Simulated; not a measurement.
# K2Si2Ag: one candidate structure, part 2 of 3

Where does K2Si2Ag go from the start given, CaMg2As2 type (P-3m1, No. 164)?

DFT PBE, scalar-relativistic, plane waves, PAW. Earlier steps stand in the parts before.

**3. Rough relaxation on the coarse mesh (candidate A)**

Contents of input.yaml:

```yaml
crystal:
  lattice:
    - [4.571390512, 0.0, 0.0]
    - [-2.285695256, 3.9589403141, 0.0]
    - [0.0, 0.0, 7.5101417446]
  atoms:
    - { symbol: K, position: [0.3333333333, 0.6666666667, 0.6342] }
    - { symbol: K, position: [0.6666666667, 0.3333333333, 0.3658] }
    - { symbol: Si, position: [0.3333333333, 0.6666666667, 0.2507] }
    - { symbol: Si, position: [0.6666666667, 0.3333333333, 0.7493] }
    - { symbol: Ag, position: [0.0, 0.0, 0.0] }
basis:
  ecutwfc: 420
kpoints:
  mp_grid: { grid: [6, 6, 2] }
hamiltonian:
  xc: pbe
scf:
  occupations: { method: gaussian, width: 0.1 }
  lower_state_search: "off"
output:
  forces: true
  stress: true
  eigenvalues: true
relax:
  adjacent_minimum: "off"
  f_tol: 0.04
  max_steps: 70
  cell: { stress_tol: 0.4 }
```

On the command line:

```bash
dft run input.yaml --threads 1 --pin off --max-ram 2560MiB --backend cpu --events-out ev --progress --plain --runs-dir out
```

Output:

```text
Warning: RAYON_NUM_THREADS=1 ignored (pool sized by the plan → 1); use --threads N
Engine: dft, aarch64-unknown-linux-gnu
Pseudopotentials: kind: paw
Pseudopotential: K, paw, valence charge 9, recommended cutoff 420 eV (normal), K.paw
Pseudopotential: Si, paw, valence charge 4, recommended cutoff 420 eV (normal), Si.paw
Pseudopotential: Ag, paw, valence charge 19, recommended cutoff 420 eV (normal), Ag.paw
Functional definition: PBE
  parameter kappa = 0.804
  parameter beta = 0.06672455060314922
  exchange = pbe_x(kappa = kappa, mu = beta*pi^2/3)
  correlation = pbe_c(beta = beta)
Crystal: 5 atoms, lattice volume = 135.918 Å³
Basis set: ecut = 420 eV, 2671 PW (Γ), exchange–correlation on 64×64×108 points (8 copies of the dense FFT grid, shifted against one another)
Bands: 28, of which v1, the nominal top of the filled ones, is band 23 counted from 1 (22 counted from 0)
Symmetry: 12 space group operations
Space group: P-3m1 (ITA 164), of the structure as read, at distance tolerance 5.1e-5 Å
k-points: 14 of 72
Non-local potential: K, projectors of the file, l = 0: 3, l = 1: 2, l = 2: 2
Non-local potential: Si, projectors of the file, l = 0: 2, l = 1: 2, l = 2: 2
Non-local potential: Ag, projectors of the file, l = 0: 3, l = 1: 2, l = 2: 2, l = 3: 1
PAW form: soft (Blöchl's): semilocal exchange-correlation on the pseudo side does not see the compensation charge
PAW one-centre angular grid: K, 110 points (default); XC on 64 Gauss nodes
PAW one-centre angular grid: Si, 110 points (default); XC on 64 Gauss nodes
PAW one-centre angular grid: Ag, 590 points (default); XC on 64 Gauss nodes
Initial density: superposition of atomic densities (neutral atoms: chi_scale 0, normalization atom), corrected by the library's trained network
Initial wavefunctions: pseudopotential atomic-orbital guess
Functional: x = pbe(κ = 0.804, μ = 0.2195149727645171), c = pbe(β = 0.06672455060314922)
SCF iter   1: F=—  HF=-11931.212486 eV  |F-HF|=—  |Δ(HF+E_count)|=         —  Δρ=2.59e-3  dr2=1.62e-2  ethr=1.77e-3  ⟨swp⟩=7.1  Hψ=1784  notcnv=0
preconditioner: auto → Kerker (q_TF=auto, 2.269 Å⁻¹)  [metal: Δε(μ)=0.008 eV  Ē_g=9.340 eV  σ=0.100 eV  W_gap=0.04  n_scr=22 (ndim 8)  ℏωp=18.3 eV  f_vac=0.007  D(μ)=6.69/eV (n_scr^D=66)]
SCF iter   2: F=—  HF=-11931.211517 eV  |F-HF|=—  |Δ(HF+E_count)|=   9.69e-4  Δρ=1.56e-3  dr2=7.28e-3  ethr=3.61e-5  ⟨swp⟩=2.4  Hψ=669  notcnv=0
SCF iter   3: F=—  HF=-11931.210075 eV  |F-HF|=—  |Δ(HF+E_count)|=   1.44e-3  Δρ=3.65e-4  dr2=4.30e-4  ethr=1.62e-5  ⟨swp⟩=2.0  Hψ=534  notcnv=0
SCF iter   4: F=—  HF=-11931.210070 eV  |F-HF|=—  |Δ(HF+E_count)|=   4.28e-6  Δρ=1.96e-4  dr2=1.04e-4  ethr=9.56e-7  ⟨swp⟩=2.6  Hψ=548  notcnv=0
SCF iter   5: F=—  HF=-11931.210084 eV  |F-HF|=—  |Δ(HF+E_count)|=   1.34e-5  Δρ=9.83e-5  dr2=2.66e-5  ethr=2.31e-7  ⟨swp⟩=2.8  Hψ=722  notcnv=0
SCF iter   6: F=—  HF=-11931.210070 eV  |F-HF|=—  |Δ(HF+E_count)|=   1.39e-5  Δρ=3.21e-5  dr2=6.27e-6  ethr=5.92e-8  ⟨swp⟩=2.0  Hψ=466  notcnv=0
SCF iter   7: F=—  HF=-11931.210071 eV  |F-HF|=—  |Δ(HF+E_count)|=   6.52e-7  Δρ=1.11e-5  dr2=8.33e-7  ethr=1.39e-8  ⟨swp⟩=2.1  Hψ=446  notcnv=0
SCF iter   8: F=-11931.210071 eV  HF=-11931.210071 eV  |F-HF|=2.42e-8  |Δ(HF+E_count)|=   1.21e-9  Δρ=4.16e-6  dr2=7.94e-8  ethr=2.22e-10  ⟨swp⟩=5.1  Hψ=1575  notcnv=0
SCF 1 converged in 8 iterations: F = -11931.210071 eV  dr2 = 7.94e-8
relax step   1: F+E_penalty+E_count = -11931.21007052 eV  Δ(F+E_penalty+E_count) = +0.000e0 eV  max|allowed force component| = 3.604e0 eV/Å  Δτ_max = 0.0000 Å  P = +5.107 GPa  Ω = 135.918 Å³  (8 SCF iters, dr2 threshold 1.00e-7 eV, accepted)
Crystal: 5 atoms, lattice volume = 139.297 Å³
Basis set: ecut = 420 eV, 2743 PW (Γ), exchange–correlation on 64×64×108 points (8 copies of the dense FFT grid, shifted against one another)
Initial density: handed on by an earlier stage of this run
Initial wavefunctions: those handed on with the density
iter 1 solved again at ethr=3.97e-4 eV; its pass at ethr=3.10e-3 eV (dr2=1.79e-1 eV) is discarded
SCF iter   1: F=—  HF=-11932.673335 eV  |F-HF|=—  |Δ(HF+E_count)|=         —  Δρ=5.31e-3  dr2=1.82e-1  ethr=3.97e-4  ⟨swp⟩=1.0  Hψ=2164  notcnv=0
preconditioner: auto → LDOS  [metal: Δε(μ)=0.030 eV  Ē_g=9.488 eV  σ=0.100 eV  W_gap=0.17  n_scr=22 (ndim 8)  ℏωp=18.1 eV  f_vac=0.013  D(μ)=4.41/eV (n_scr^D=34)  β→1.0]
SCF iter   2: F=—  HF=-11932.637816 eV  |F-HF|=—  |Δ(HF+E_count)|=   3.55e-2  Δρ=3.56e-3  dr2=1.82e-2  ethr=3.97e-4  ⟨swp⟩=2.7  Hψ=712  notcnv=0
SCF iter   3: F=—  HF=-11932.639663 eV  |F-HF|=—  |Δ(HF+E_count)|=   1.85e-3  Δρ=2.55e-3  dr2=1.24e-2  ethr=4.05e-5  ⟨swp⟩=2.1  Hψ=695  notcnv=0
SCF iter   4: F=—  HF=-11932.637260 eV  |F-HF|=—  |Δ(HF+E_count)|=   2.40e-3  Δρ=8.90e-4  dr2=3.03e-3  ethr=2.76e-5  ⟨swp⟩=2.8  Hψ=724  notcnv=0
SCF iter   5: F=—  HF=-11932.636676 eV  |F-HF|=—  |Δ(HF+E_count)|=   5.84e-4  Δρ=2.34e-4  dr2=1.78e-4  ethr=6.74e-6  ⟨swp⟩=2.2  Hψ=616  notcnv=0
SCF iter   6: F=—  HF=-11932.636695 eV  |F-HF|=—  |Δ(HF+E_count)|=   1.87e-5  Δρ=9.04e-5  dr2=1.51e-5  ethr=3.95e-7  ⟨swp⟩=2.7  Hψ=590  notcnv=0
SCF iter   7: F=—  HF=-11932.636698 eV  |F-HF|=—  |Δ(HF+E_count)|=   3.92e-6  Δρ=2.67e-5  dr2=1.42e-6  ethr=3.35e-8  ⟨swp⟩=2.0  Hψ=616  notcnv=0
SCF iter   8: F=-11932.636699 eV  HF=-11932.636699 eV  |F-HF|=1.57e-8  |Δ(HF+E_count)|=   5.35e-7  Δρ=5.32e-6  dr2=4.92e-8  ethr=1.11e-9  ⟨swp⟩=7.0  Hψ=1793  notcnv=0
SCF 2 converged in 8 iterations: F = -11932.636699 eV  dr2 = 4.92e-8
relax step   2: F+E_penalty+E_count = -11932.63669904 eV  Δ(F+E_penalty+E_count) = -1.427e0 eV  max|allowed force component| = 3.132e0 eV/Å  Δτ_max = 0.1975 Å  P = +1.791 GPa  Ω = 139.297 Å³  energy of the carried Pulay correction = -3.237e-4 eV  (8 SCF iters, dr2 threshold 5.00e-7 eV, accepted)
Crystal: 5 atoms, lattice volume = 139.149 Å³
Basis set: ecut = 420 eV, 2731 PW (Γ), exchange–correlation on 64×64×108 points (8 copies of the dense FFT grid, shifted against one another)
iter 1 solved again at ethr=1.07e-4 eV; its pass at ethr=3.10e-3 eV (dr2=4.84e-2 eV) is discarded
SCF iter   1: F=—  HF=-11933.840018 eV  |F-HF|=—  |Δ(HF+E_count)|=         —  Δρ=5.04e-3  dr2=5.01e-2  ethr=1.07e-4  ⟨swp⟩=1.1  Hψ=2104  notcnv=0
preconditioner: auto → LDOS  [insulator: Δε(μ)=0.225 eV  Ē_g=9.646 eV  σ=0.100 eV  W_gap=0.60  n_scr=22 (ndim 8)  ℏωp=18.1 eV  f_vac=0.022  D(μ)=2.62/eV (n_scr^D=22)  ε∞_Penn≈4.5  β→1.0]
SCF iter   2: F=—  HF=-11933.835999 eV  |F-HF|=—  |Δ(HF+E_count)|=   4.02e-3  Δρ=4.40e-3  dr2=2.58e-2  ethr=1.07e-4  ⟨swp⟩=2.0  Hψ=734  notcnv=0
SCF iter   3: F=—  HF=-11933.832564 eV  |F-HF|=—  |Δ(HF+E_count)|=   3.44e-3  Δρ=2.37e-3  dr2=7.49e-3  ethr=5.73e-5  ⟨swp⟩=2.1  Hψ=743  notcnv=0
SCF iter   4: F=—  HF=-11933.831163 eV  |F-HF|=—  |Δ(HF+E_count)|=   1.40e-3  Δρ=8.30e-4  dr2=9.55e-4  ethr=1.66e-5  ⟨swp⟩=2.0  Hψ=531  notcnv=0
SCF iter   5: F=—  HF=-11933.830997 eV  |F-HF|=—  |Δ(HF+E_count)|=   1.66e-4  Δρ=1.88e-4  dr2=4.95e-5  ethr=2.12e-6  ⟨swp⟩=2.0  Hψ=454  notcnv=0
SCF iter   6: F=—  HF=-11933.830986 eV  |F-HF|=—  |Δ(HF+E_count)|=   1.16e-5  Δρ=2.23e-5  dr2=6.56e-7  ethr=1.10e-7  ⟨swp⟩=2.8  Hψ=711  notcnv=0
SCF iter   7: F=-11933.830986 eV  HF=-11933.830986 eV  |F-HF|=4.45e-9  |Δ(HF+E_count)|=   1.54e-7  Δρ=3.38e-6  dr2=3.22e-8  ethr=1.11e-9  ⟨swp⟩=7.6  Hψ=1679  notcnv=0
SCF 3 converged in 7 iterations: F = -11933.830986 eV  dr2 = 3.22e-8
relax step   3: F+E_penalty+E_count = -11933.83098595 eV  Δ(F+E_penalty+E_count) = -1.194e0 eV  max|allowed force component| = 2.838e0 eV/Å  Δτ_max = 0.1951 Å  P = -0.345 GPa  Ω = 139.149 Å³  energy of the carried Pulay correction = -3.097e-4 eV  (7 SCF iters, dr2 threshold 5.00e-7 eV, accepted)
[... from here on, the SCF cycles and remarks between the steps are left out ...]
relax step   4: F+E_penalty+E_count = -11934.87893579 eV  Δ(F+E_penalty+E_count) = -1.048e0 eV  max|allowed force component| = 2.342e0 eV/Å  Δτ_max = 0.1982 Å  P = -1.613 GPa  Ω = 137.124 Å³  energy of the carried Pulay correction = -1.165e-4 eV  (6 SCF iters, dr2 threshold 5.00e-7 eV, accepted)
relax step   5: F+E_penalty+E_count = -11935.72082886 eV  Δ(F+E_penalty+E_count) = -8.419e-1 eV  max|allowed force component| = 1.727e0 eV/Å  Δτ_max = 0.1980 Å  P = -1.842 GPa  Ω = 133.732 Å³  energy of the carried Pulay correction = +2.137e-4 eV  (8 SCF iters, dr2 threshold 5.00e-7 eV, accepted)
relax step   6: F+E_penalty+E_count = -11936.27944646 eV  Δ(F+E_penalty+E_count) = -5.586e-1 eV  max|allowed force component| = 1.018e0 eV/Å  Δτ_max = 0.1950 Å  P = -0.357 GPa  Ω = 129.737 Å³  energy of the carried Pulay correction = +6.135e-4 eV  (9 SCF iters, dr2 threshold 5.00e-7 eV, accepted)
relax step   7: F+E_penalty+E_count = -11936.51838269 eV  Δ(F+E_penalty+E_count) = -2.389e-1 eV  max|allowed force component| = 1.080e-1 eV/Å  Δτ_max = 0.1957 Å  P = +1.630 GPa  Ω = 127.615 Å³  energy of the carried Pulay correction = +8.307e-4 eV  (8 SCF iters, dr2 threshold 5.00e-7 eV, accepted)
relax step   8: F+E_penalty+E_count = -11936.60367426 eV  Δ(F+E_penalty+E_count) = -8.529e-2 eV  max|allowed force component| = 1.123e-1 eV/Å  Δτ_max = 0.0640 Å  P = +1.194 GPa  Ω = 132.664 Å³  energy of the carried Pulay correction = +3.194e-4 eV  (8 SCF iters, dr2 threshold 5.00e-7 eV, accepted)
relax step   9: F+E_penalty+E_count = -11936.70394021 eV  Δ(F+E_penalty+E_count) = -1.003e-1 eV  max|allowed force component| = 5.171e-2 eV/Å  Δτ_max = 0.0954 Å  P = +0.691 GPa  Ω = 139.793 Å³  energy of the carried Pulay correction = -3.706e-4 eV  (8 SCF iters, dr2 threshold 5.00e-7 eV, accepted)
relax step  10: F+E_penalty+E_count = -11936.79387005 eV  Δ(F+E_penalty+E_count) = -8.993e-2 eV  max|allowed force component| = 4.691e-2 eV/Å  Δτ_max = 0.0653 Å  P = +0.621 GPa  Ω = 145.141 Å³  energy of the carried Pulay correction = -8.653e-4 eV  (8 SCF iters, dr2 threshold 5.00e-7 eV, accepted)
relax step  11: F+E_penalty+E_count = -11936.88067391 eV  Δ(F+E_penalty+E_count) = -8.680e-2 eV  max|allowed force component| = 4.801e-2 eV/Å  Δτ_max = 0.0638 Å  P = +0.519 GPa  Ω = 149.853 Å³  energy of the carried Pulay correction = -1.286e-3 eV  (7 SCF iters, dr2 threshold 5.00e-7 eV, accepted)
relax step  12: F+E_penalty+E_count = -11936.94694953 eV  Δ(F+E_penalty+E_count) = -6.628e-2 eV  max|allowed force component| = 2.973e-2 eV/Å  Δτ_max = 0.0362 Å  P = +0.210 GPa  Ω = 153.422 Å³  energy of the carried Pulay correction = -1.595e-3 eV  (7 SCF iters, dr2 threshold 5.00e-7 eV, accepted)
relax step  13: F+E_penalty+E_count = -11936.95920946 eV  Δ(F+E_penalty+E_count) = -1.226e-2 eV  max|allowed force component| = 9.285e-2 eV/Å  Δτ_max = 0.0435 Å  P = +0.044 GPa  Ω = 156.615 Å³  energy of the carried Pulay correction = -1.866e-3 eV  (7 SCF iters, dr2 threshold 5.00e-7 eV, accepted)
relax step  14: F+E_penalty+E_count = -11936.96333298 eV  Δ(F+E_penalty+E_count) = -4.124e-3 eV  max|allowed force component| = 5.253e-2 eV/Å  Δτ_max = 0.0211 Å  P = -0.059 GPa  Ω = 155.961 Å³  energy of the carried Pulay correction = -1.811e-3 eV  (7 SCF iters, dr2 threshold 5.00e-7 eV, accepted)
relax step  15: F+E_penalty+E_count = -11936.96379062 eV  Δ(F+E_penalty+E_count) = -4.576e-4 eV  max|allowed force component| = 1.458e-3 eV/Å  Δτ_max = 0.0069 Å  P = +0.011 GPa  Ω = 155.935 Å³  energy of the carried Pulay correction = -1.809e-3 eV  (5 SCF iters, dr2 threshold 1.72e-7 eV, accepted)
relax step  16: F+E_penalty+E_count = -11937.02839820 eV  Δ(F+E_penalty+E_count) = -6.461e-2 eV  max|allowed force component| = 5.125e-3 eV/Å  Δτ_max = 0.0000 Å  P = +0.588 GPa  Ω = 155.935 Å³  stress off target by 1.59e0 GPa  SCF on the basis re-selected at this cell (its energy is not comparable with the rows above)  (6 SCF iters)
relax step  17: F+E_penalty+E_count = -11937.07099083 eV  Δ(F+E_penalty+E_count) = -4.259e-2 eV  max|allowed force component| = 9.372e-3 eV/Å  Δτ_max = 0.0350 Å  P = +0.316 GPa  Ω = 160.383 Å³  energy of the carried Pulay correction = -3.805e-4 eV  (7 SCF iters, dr2 threshold 5.00e-7 eV, accepted)
relax step  18: F+E_penalty+E_count = -11937.09475647 eV  Δ(F+E_penalty+E_count) = -2.377e-2 eV  max|allowed force component| = 5.713e-2 eV/Å  Δτ_max = 0.0762 Å  P = +0.155 GPa  Ω = 166.282 Å³  energy of the carried Pulay correction = -1.027e-3 eV  (7 SCF iters, dr2 threshold 5.00e-7 eV, accepted)
relax step  19: F+E_penalty+E_count = -11937.10062281 eV  Δ(F+E_penalty+E_count) = -5.866e-3 eV  max|allowed force component| = 3.403e-2 eV/Å  Δτ_max = 0.0082 Å  P = +0.012 GPa  Ω = 168.667 Å³  energy of the carried Pulay correction = -1.323e-3 eV  (7 SCF iters, dr2 threshold 5.00e-7 eV, accepted)
Basis set: ecut = 420 eV, 3353 PW (Γ), exchange–correlation on 60×60×144 points (8 copies of the dense FFT grid, shifted against one another)
iter 1 solved again at ethr=1.02e-6 eV; its pass at ethr=3.10e-3 eV (dr2=4.60e-4 eV) is discarded
SCF iter   1: F=—  HF=-11937.102062 eV  |F-HF|=—  |Δ(HF+E_count)|=         —  Δρ=1.58e-4  dr2=2.75e-6  ethr=1.02e-6  ⟨swp⟩=3.0  Hψ=2764  notcnv=0
preconditioner: auto → LDOS  [metal: Δε(μ)=0.100 eV  Ē_g=10.454 eV  σ=0.100 eV  W_gap=0.49  n_scr=36 (ndim 8)  ℏωp=16.4 eV  f_vac=0.025  D(μ)=1.73/eV (n_scr^D=4)  β→1.0]
SCF iter   2: F=—  HF=-11937.102772 eV  |F-HF|=—  |Δ(HF+E_count)|=   7.10e-4  Δρ=1.67e-5  dr2=1.10e-6  ethr=6.12e-9  ⟨swp⟩=2.0  Hψ=624  notcnv=0
SCF iter   3: F=—  HF=-11937.102772 eV  |F-HF|=—  |Δ(HF+E_count)|=   6.83e-9  Δρ=1.72e-5  dr2=5.42e-7  ethr=2.44e-9  ⟨swp⟩=2.0  Hψ=684  notcnv=0
SCF iter   4: F=—  HF=-11937.102772 eV  |F-HF|=—  |Δ(HF+E_count)|=   1.08e-7  Δρ=2.92e-6  dr2=2.67e-8  ethr=1.20e-9  ⟨swp⟩=2.0  Hψ=474  notcnv=0
SCF iter   5: F=-11937.102772 eV  HF=-11937.102772 eV  |F-HF|=6.15e-10  |Δ(HF+E_count)|=   7.00e-9  Δρ=1.20e-6  dr2=2.48e-9  ethr=7.11e-12  ⟨swp⟩=3.9  Hψ=1606  notcnv=0
SCF 20 converged in 5 iterations: F = -11937.102772 eV  dr2 = 2.48e-9
relax step  20: F+E_penalty+E_count = -11937.10277204 eV  Δ(F+E_penalty+E_count) = -2.149e-3 eV  max|allowed force component| = 3.358e-2 eV/Å  Δτ_max = 0.0000 Å  P = +0.020 GPa  Ω = 168.667 Å³  stress off target by 2.23e-2 GPa  SCF on the basis re-selected at this cell (its energy is not comparable with the rows above)  (5 SCF iters)
basis re-selected at this cell: Δ(F+E_penalty+E_count) = -2.149e-3 eV, ΔP = +0.008 GPa vs the last step (what re-selecting the basis moved, of the pressure what is left beyond the Pulay correction that the steps carried, after the strain that the cell walked since its last selection, with what the two solves' SCF thresholds leave and, on support functions, any second-order correction that the steps lacked; it is no measure of the basis error at this ecutwfc). The dense FFT grid was sized anew with the basis: this SCF ran on 30×30×72 points, the steps before it on 30×30×64, so part of this shift can come from that change (see relax.cell in the input reference). This SCF's stress stands 2.23e-2 GPa from its target on what of the cell is left free (relax.cell.stress_tol is 4.00e-1 GPa) and its largest allowed force component is 3.36e-2 eV/Å (relax.f_tol is 4.00e-2 eV/Å): within both
SCF converged after 5 iterations
Free energy (F): -11937.102772 eV
Harris-Foulkes:  -11937.102772 eV  (|F-HF|=6.15e-10)
Internal energy: -11937.094157 eV  (E = F + TS)
E sigma→0 (E₀):  -11937.098465 eV
Entropy (-TS):   -0.008615 eV (-1.723 meV/atom)
Fermi energy:    5.202907 eV
--- Per-component energies (eV) ---
  E_band       = -700.857871
  E_kinetic    = 1109.851681
  E_local      = -7217.759828  (includes V_loc(G=0)·N_el)
  E_nonlocal   = 154.757284
  E_hartree    = 3188.901737
  E_xc         = -563.903190
  E_vxc        = -655.895492  (∫ρ·V_xc dr)
  E_paw        = -6487.865783  (= ΣΔE_a)
  E_vpaw       = -469.612934  (= ΣTr[D̂ρ^β])
  E_aug_tail   = 0.000316  (compensation charges beyond the density's cutoff)
  E_ewald      = -2121.076374
  E_smearing   = -0.008615  (= −TS)
  E_closure    = 0.000000  (closes the sum)
  Σ components = -11937.102772   (vs F -11937.102772, Δ=0.00e0)
--- Forces (eV/Å), atoms counted from 1 ---
  atom   1  K     -0.00000000     0.00000000     0.01101570
  atom   2  K      0.00000000    -0.00000000    -0.01101570
  atom   3  Si    -0.00000000     0.00000000     0.03358269
  atom   4  Si     0.00000000    -0.00000000    -0.03358269
  atom   5  Ag     0.00000000    -0.00000000     0.00000000
  max |Σ_I F_I| component: 8.82e-18 eV/Å
--- Stress (GPa, compression-positive) ---
        0.019274      -0.000000      -0.000000
       -0.000000       0.019274       0.000000
       -0.000000       0.000000       0.022250
  P = ⅓ Tr σ = 0.0203 GPa (0.203 kbar)
--- Band table (eV; the first three rows and the last of 14) ---
  k-point 0: bands = ["-88.0460", "-51.5627", "-51.5627", "-51.3733", "-26.2741", "-26.2731", "-9.8115", "-9.7724", "-9.7306", "-9.7306", "-9.7285", "-9.7285", "-5.3894", "-1.4113", "-1.4113", "-0.3323", "-0.2605", "-0.2605", "-0.1398", "3.6199", "4.8501", "5.5438", "5.6466", "5.6466", "5.9417", "5.9417", "6.5259", "8.9497"]
  k-point 1: bands = ["-88.0460", "-51.5627", "-51.5627", "-51.3733", "-26.2741", "-26.2731", "-9.7974", "-9.7869", "-9.7304", "-9.7304", "-9.7288", "-9.7288", "-5.3880", "-1.4113", "-1.4113", "-0.3482", "-0.2604", "-0.2604", "-0.1355", "3.9970", "4.3282", "5.2803", "5.6471", "5.6471", "5.9406", "5.9406", "7.7047", "8.2195"]
  k-point 2: bands = ["-88.0460", "-51.5629", "-51.5628", "-51.3733", "-26.2722", "-26.2712", "-9.8018", "-9.7719", "-9.7599", "-9.7576", "-9.7379", "-9.7352", "-5.1079", "-1.8344", "-1.2826", "-0.4888", "-0.2736", "-0.1264", "0.3690", "3.3006", "3.8770", "4.2003", "4.9650", "5.5163", "6.6942", "7.3254", "7.3383", "8.8235"]
  k-point 13: bands = ["-88.0460", "-51.5631", "-51.5631", "-51.3733", "-26.2650", "-26.2650", "-9.8179", "-9.8179", "-9.8130", "-9.8087", "-9.7600", "-9.7600", "-3.0533", "-3.0533", "-0.8090", "-0.5491", "-0.5491", "-0.1025", "-0.1025", "0.5961", "3.7456", "3.7456", "4.9394", "6.9994", "7.3917", "7.3917", "8.0026", "8.0026"]
--- Relaxed structure (18 steps of the walk, 18 accepted, 2 SCFs on fresh bases) ---
  F+E_penalty+E_count = -11937.10277204 eV   max|allowed force component| = 3.358e-2 eV/Å   (the final SCF, on the basis selected at the relaxed cell)
  cell:  # Å, volume = 168.6667 Å³
    - [4.351416639620069, 2.283156814532426e-34, 2.9895084540284035e-33]
    - [-2.1757083198100347, 3.768437352361296, 8.036313757069645e-33]
    - [4.911335440987893e-33, 1.808051293012846e-32, 10.285785436019875]
  atoms:
    - { symbol: K, position: [0.3333333333333333, 0.6666666666666666, 0.7065178250537317] }
    - { symbol: K, position: [0.6666666666666666, 0.3333333333333333, 0.29348217494626805] }
    - { symbol: Si, position: [0.3333333333333333, 0.6666666666666666, 0.06780513209078684] }
    - { symbol: Si, position: [0.6666666666666666, 0.3333333333333333, 0.9321948679092128] }
    - { symbol: Ag, position: [1.0842100423402313e-34, 4.6215231906175973e-35, -2.8642030781348567e-18] }
```

It took 69 s on 1 thread of Arm Neoverse V2, shared host; peak memory 0.41 GiB.

Relaxation path:

```csv
step,energy from step 1 (eV/cell),largest force component (eV/Å),pressure (GPa),volume (Å³)
1,0.0000,3.6038,5.11,135.92
2,-1.4266,3.1320,1.79,139.30
3,-2.6209,2.8380,-0.35,139.15
4,-3.6689,2.3416,-1.61,137.12
5,-4.5108,1.7266,-1.84,133.73
6,-5.0694,1.0176,-0.36,129.74
7,-5.3083,0.1080,1.63,127.61
8,-5.3936,0.1123,1.19,132.66
9,-5.4939,0.0517,0.69,139.79
10,-5.5838,0.0469,0.62,145.14
11,-5.6706,0.0480,0.52,149.85
12,-5.7369,0.0297,0.21,153.42
13,-5.7491,0.0929,0.04,156.62
14,-5.7533,0.0525,-0.06,155.96
15,-5.7537,0.0015,0.01,155.94
16,-5.8183,0.0051,0.59,155.94
17,-5.8609,0.0094,0.32,160.38
18,-5.8847,0.0571,0.16,166.28
19,-5.8906,0.0340,0.01,168.67
20,-5.8927,0.0336,0.02,168.67
```

Step 1 is the start. Steps 16, 20 each repeat the geometry before them on a plane-wave basis chosen anew, so the energy can jump there without any move.

|  | before | after | change |
| --- | --- | --- | --- |
| a (Å) | 4.571 | 4.351 | -4.8 % |
| b (Å) | 4.571 | 4.351 | -4.8 % |
| c (Å) | 7.510 | 10.286 | +37.0 % |
| volume (Å³/atom) | 27.18 | 33.73 | +24.1 % |
| shortest distance (Å) | 2.777 | 2.607 | -6.1 % |
| space group (0.01 Å) | P-3m1 | P-3m1 | same |

Forces and stress were held to the start's 12 operations: a distortion of lower symmetry was not tested.

[end of part 2 of 3]
